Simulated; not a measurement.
# A two-dimensional sheet of SnO₂ of the 1H type: a line through an energy map, part 2 of 2

How does the energy of a two-dimensional sheet of SnO₂ of the 1H type (3 atoms in the cell) vary with lattice constant a of the sheet (both vectors scaled alike), at thickness: height of O2 above O3, all heights scaled alike = 2.461 Å?

DFT PBE+D3(BJ), scalar-relativistic, plane waves, PAW.

**5. Grid point (3.090 Å, 2.461 Å)**

The input, input.yaml:

```yaml
crystal:
  lattice:
    - [3.09, 0.0, 0.0]
    - [-1.545, 2.6760184977, 0.0]
    - [0.0, 0.0, 32.0]
  atoms:
    - { symbol: Sn, position: [0.0, 0.0, 0.5] }
    - { symbol: O, position: [0.3333333333, 0.6666666667, 0.538453125] }
    - { symbol: O, position: [0.3333333333, 0.6666666667, 0.461546875] }
  periodic: [true, true, false]
basis:
  ecutwfc: 420
kpoints:
  mp_grid: { grid: [12, 12, 1] }
hamiltonian:
  xc: pbe
  pseudopotentials: { kind: paw, paw: { folder: soft_1 } }
  dispersion: d3bj
scf:
  occupations: { method: gaussian, width: 0.02 }
output:
  forces: true
  stress: true
  eigenvalues: true
```

On the command line:

```console
> dft run input.yaml --threads 1 --pin off --max-ram 3072MiB --backend cpu --events-out ev --progress --plain --runs-dir out
```

Log, cut to the lines that bear on the results:

```text
[...]
SCF converged after 7 iterations
Free energy (F): -7157.523635 eV
[...]
E sigma→0 (E₀):  -7157.523635 eV
Fermi energy:    -8.127124 eV
[...]
--- Forces (eV/Å), atoms counted from 1 ---
  atom   1  Sn     0.00000000    -0.00000000     0.00000000
  atom   2  O     -0.00000000     0.00000000    -0.00330697
  atom   3  O      0.00000000     0.00000000     0.00330697
[...]
--- 2D stress c σ (N/m, compression-positive) ---
       -0.007872       0.000000       0.000000
        0.000000      -0.007872       0.000000
        0.000000       0.000000       0.000000
  P = ½ c Tr σ = -0.0079 N/m
--- Band table (eV; the first three rows and the last of 19) ---
  k-point 0: bands = ["-29.2177", "-29.2177", "-29.1452", "-28.8834", "-28.8834", "-26.9604", "-25.2564", "-14.0828", "-9.8224", "-9.8224", "-9.2711", "-9.2711", "-9.1644", "-7.7804", "-2.7076", "-0.3407", "-0.1079"]
[...]
```

Run time: 10 s. Hardware: 1 thread of Arm Neoverse V1, shared host; peak memory 0.42 GiB.

This gives gap on the mesh 0.69 eV (a mesh can miss band crossings, so it may be none).

**6. The run at (3.172 Å, 2.461 Å)**

input.yaml: that of step 5 with these lines changed.

```diff
@@ -2,4 +2,4 @@
   lattice:
-    - [3.09, 0.0, 0.0]
-    - [-1.545, 2.6760184977, 0.0]
+    - [3.172, 0.0, 0.0]
+    - [-1.586, 2.7470325808, 0.0]
     - [0.0, 0.0, 32.0]
```

On the command line:

```console
> dft run input.yaml --threads 1 --pin off --max-ram 3072MiB --backend cpu --events-out ev --progress --plain --runs-dir out
```

Log, cut to the lines that bear on the results:

```text
Warning: RAYON_NUM_THREADS=1 ignored (pool sized by the plan → 1); use --threads N
[...]
Pseudopotentials: kind: paw
Pseudopotential: Sn, paw, valence charge 14, recommended cutoff 420 eV (normal), <dir>
Pseudopotential: O, paw, valence charge 6, recommended cutoff 420 eV (normal), <dir>
Functional definition: PBE
[...]
Crystal: 3 atoms, lattice volume = 278.835 Å³
Basis set: ecut = 420 eV, 5471 PW (Γ), exchange–correlation on 48×48×432 points (8 copies of the dense FFT grid, shifted against one another)
Bands: 17, of which v1, the nominal top of the filled ones, is band 13 counted from 1 (12 counted from 0)
Symmetry: 12 space group operations
Space group: P-6m2 (ITA 187), of the structure as read, at distance tolerance 6.5e-5 Å
k-points: 19 of 144 (time reversal used)
[...]
SCF iter   1: F=—  HF=-7160.432937 eV  |F-HF|=—  |Δ(HF+E_count)|=         —  Δρ=5.75e-2  dr2=1.14e1  ethr=3.10e-3  ⟨swp⟩=11.3  Hψ=2663  notcnv=0
[...]
SCF iter   8: F=-7157.452253 eV  HF=-7157.452253 eV  |F-HF|=7.55e-8  |Δ(HF+E_count)|=   3.05e-7  Δρ=2.22e-6  dr2=1.06e-8  ethr=3.85e-10  ⟨swp⟩=14.2  Hψ=2531  notcnv=0
[...]
SCF converged after 8 iterations
Free energy (F): -7157.452253 eV
[...]
E sigma→0 (E₀):  -7157.452253 eV
Fermi energy:    -8.119392 eV
[...]
--- Forces (eV/Å), atoms counted from 1 ---
  atom   1  Sn    -0.00000000    -0.00000000     0.00000000
  atom   2  O      0.00000000     0.00000000    -0.13929370
  atom   3  O     -0.00000000     0.00000000     0.13929370
[...]
--- 2D stress c σ (N/m, compression-positive) ---
       -4.886315       0.000000       0.000000
        0.000000      -4.886315       0.000000
        0.000000       0.000000       0.000000
  P = ½ c Tr σ = -4.8863 N/m
--- Band table (eV; the first three rows and the last of 19) ---
  k-point 0: bands = ["-29.1692", "-29.1692", "-29.1030", "-28.9043", "-28.9043", "-26.5424", "-24.9473", "-13.8977", "-9.8126", "-9.8126", "-9.2111", "-9.2111", "-8.9081", "-7.9202", "-3.0659", "-0.3553", "-0.1228"]
[...]
```

Run time: 11 s. Hardware: 1 thread of Arm Neoverse V1, shared host; peak memory 0.43 GiB.

From the log: gap on the mesh 0.40 eV (a mesh can miss band crossings, so it may be none).

**7. Grid point (3.255 Å, 2.461 Å)**

input.yaml: that of step 6 with these lines changed.

```diff
@@ -2,4 +2,4 @@
   lattice:
-    - [3.172, 0.0, 0.0]
-    - [-1.586, 2.7470325808, 0.0]
+    - [3.255, 0.0, 0.0]
+    - [-1.6275, 2.8189126893, 0.0]
     - [0.0, 0.0, 32.0]
```

On the command line:

```console
> dft run input.yaml --threads 1 --pin off --max-ram 3072MiB --backend cpu --events-out ev --progress --plain --runs-dir out
```

Log, cut to the lines that bear on the results:

```text
Warning: RAYON_NUM_THREADS=1 ignored (pool sized by the plan → 1); use --threads N
[...]
Pseudopotentials: kind: paw
Pseudopotential: Sn, paw, valence charge 14, recommended cutoff 420 eV (normal), <dir>
Pseudopotential: O, paw, valence charge 6, recommended cutoff 420 eV (normal), <dir>
Functional definition: PBE
[...]
Crystal: 3 atoms, lattice volume = 293.618 Å³
Basis set: ecut = 420 eV, 5879 PW (Γ), exchange–correlation on 48×48×432 points (8 copies of the dense FFT grid, shifted against one another)
Bands: 17, of which v1, the nominal top of the filled ones, is band 13 counted from 1 (12 counted from 0)
Symmetry: 12 space group operations
Space group: P-6m2 (ITA 187), of the structure as read, at distance tolerance 6.6e-5 Å
k-points: 19 of 144 (time reversal used)
[...]
SCF iter   1: F=—  HF=-7160.286818 eV  |F-HF|=—  |Δ(HF+E_count)|=         —  Δρ=5.62e-2  dr2=1.19e1  ethr=3.10e-3  ⟨swp⟩=10.2  Hψ=2434  notcnv=0
[...]
SCF iter   8: F=-7157.255415 eV  HF=-7157.255414 eV  |F-HF|=4.47e-7  |Δ(HF+E_count)|=   1.75e-6  Δρ=2.16e-6  dr2=9.12e-9  ethr=3.85e-10  ⟨swp⟩=13.7  Hψ=2372  notcnv=0
[...]
SCF converged after 8 iterations
Free energy (F): -7157.255415 eV
[...]
E sigma→0 (E₀):  -7157.255415 eV
Entropy (-TS):   -0.000000 eV (-0.000 meV/atom)
Fermi energy:    -8.102772 eV
[...]
--- Forces (eV/Å), atoms counted from 1 ---
  atom   1  Sn     0.00000000     0.00000000     0.00000000
  atom   2  O     -0.00000000     0.00000000    -0.19743168
  atom   3  O     -0.00000000     0.00000000     0.19743168
[...]
--- 2D stress c σ (N/m, compression-positive) ---
       -8.561631       0.000000       0.000000
        0.000000      -8.561631       0.000000
        0.000000       0.000000       0.000000
  P = ½ c Tr σ = -8.5616 N/m
--- Band table (eV; the first three rows and the last of 19) ---
  k-point 0: bands = ["-29.1321", "-29.1321", "-29.0792", "-28.9247", "-28.9247", "-26.1465", "-24.6588", "-13.7248", "-9.7837", "-9.7837", "-9.1383", "-9.1383", "-8.6653", "-8.0445", "-3.3839", "-0.3707", "-0.1362"]
[...]
```

It took 10 s on 1 thread of Arm Neoverse V1, shared host; peak memory 0.43 GiB.

This gives gap on the mesh 0.12 eV (a mesh can miss band crossings, so it may be none).

**8. Grid point (3.337 Å, 2.461 Å)**

input.yaml: that of step 7 with these lines changed.

```diff
@@ -2,4 +2,4 @@
   lattice:
-    - [3.255, 0.0, 0.0]
-    - [-1.6275, 2.8189126893, 0.0]
+    - [3.337, 0.0, 0.0]
+    - [-1.6685, 2.8899267724, 0.0]
     - [0.0, 0.0, 32.0]
```

On the command line:

```console
> dft run input.yaml --threads 1 --pin off --max-ram 3072MiB --backend cpu --events-out ev --progress --plain --runs-dir out
```

Log, cut to the lines that bear on the results:

```text
[...]
SCF converged after 8 iterations
Free energy (F): -7156.966607 eV
[...]
E sigma→0 (E₀):  -7156.966425 eV
Entropy (-TS):   -0.000364 eV (-0.121 meV/atom)
Fermi energy:    -8.005231 eV
[...]
--- Forces (eV/Å), atoms counted from 1 ---
  atom   1  Sn     0.00000000    -0.00000000     0.00000000
  atom   2  O     -0.00000000     0.00000000    -0.23913320
  atom   3  O     -0.00000000     0.00000000     0.23913320
[...]
--- 2D stress c σ (N/m, compression-positive) ---
      -11.077832      -0.000000       0.000000
        0.000000     -11.077832       0.000000
        0.000000       0.000000       0.000000
  P = ½ c Tr σ = -11.0778 N/m
--- Band table (eV; the first three rows and the last of 19) ---
  k-point 0: bands = ["-29.0942", "-29.0942", "-29.0567", "-28.9333", "-28.9333", "-25.7827", "-24.3976", "-13.5689", "-9.7398", "-9.7398", "-9.0569", "-9.0569", "-8.4457", "-8.1478", "-3.6543", "-0.3882", "-0.1482"]
[...]
```

Wall time 11 s (1 thread of Arm Neoverse V1, shared host); peak memory 0.43 GiB.

From the log: work function 8.01 eV.

**9. What came out**

The summary covers parts 1 to 2.

| lattice constant a of the sheet (both vectors scaled alike) (Å) | step | energy (meV/atom) | slope (meV/atom per Å) | band gap on the k-mesh (eV) |
| --- | --- | --- | --- | --- |
| 2.843 | 3 | 291 | −2634 | 1.65 |
| 2.925 | 4 | 120 | −1570 | 1.33 |
| 3.008 | – | 27 | −696 | 1.00 |
| 3.090 | 5 | 0 | 1 | 0.69 |
| 3.172 | 6 | 24 | 559 | 0.40 |
| 3.255 | 7 | 89 | 1004 | 0.12 |
| 3.337 | 8 | 186 | 1332 | 0.00 |

Energies count from the lowest point of the line. Rows without a step come from runs not printed here or follow by symmetry. Slopes come from the forces (and the stress, where the cell changes), not from differences of energies.

What this shows: Along the line the energy is lowest at 3.090 Å. A fit to energies and slopes at the lowest point and its two neighbours puts the minimum at 3.0900 Å, with a curvature of about 7600 meV/atom per Å². The well is lopsided: two grid steps out, the energy rises by 120 meV/atom towards smaller values and 89 meV/atom towards larger ones. The highest point computed, at 2.843 Å, lies 291 meV/atom above the lowest. The gap on the mesh reads zero on part of the line; semilocal functionals close small gaps early. This is one cut through a surface in two coordinates; it holds the lowest point sampled, which need not be a minimum. The gap on the mesh closes on part of the grid.

Spin-orbit coupling is left out, though the cell holds Sn; it can move the gap.
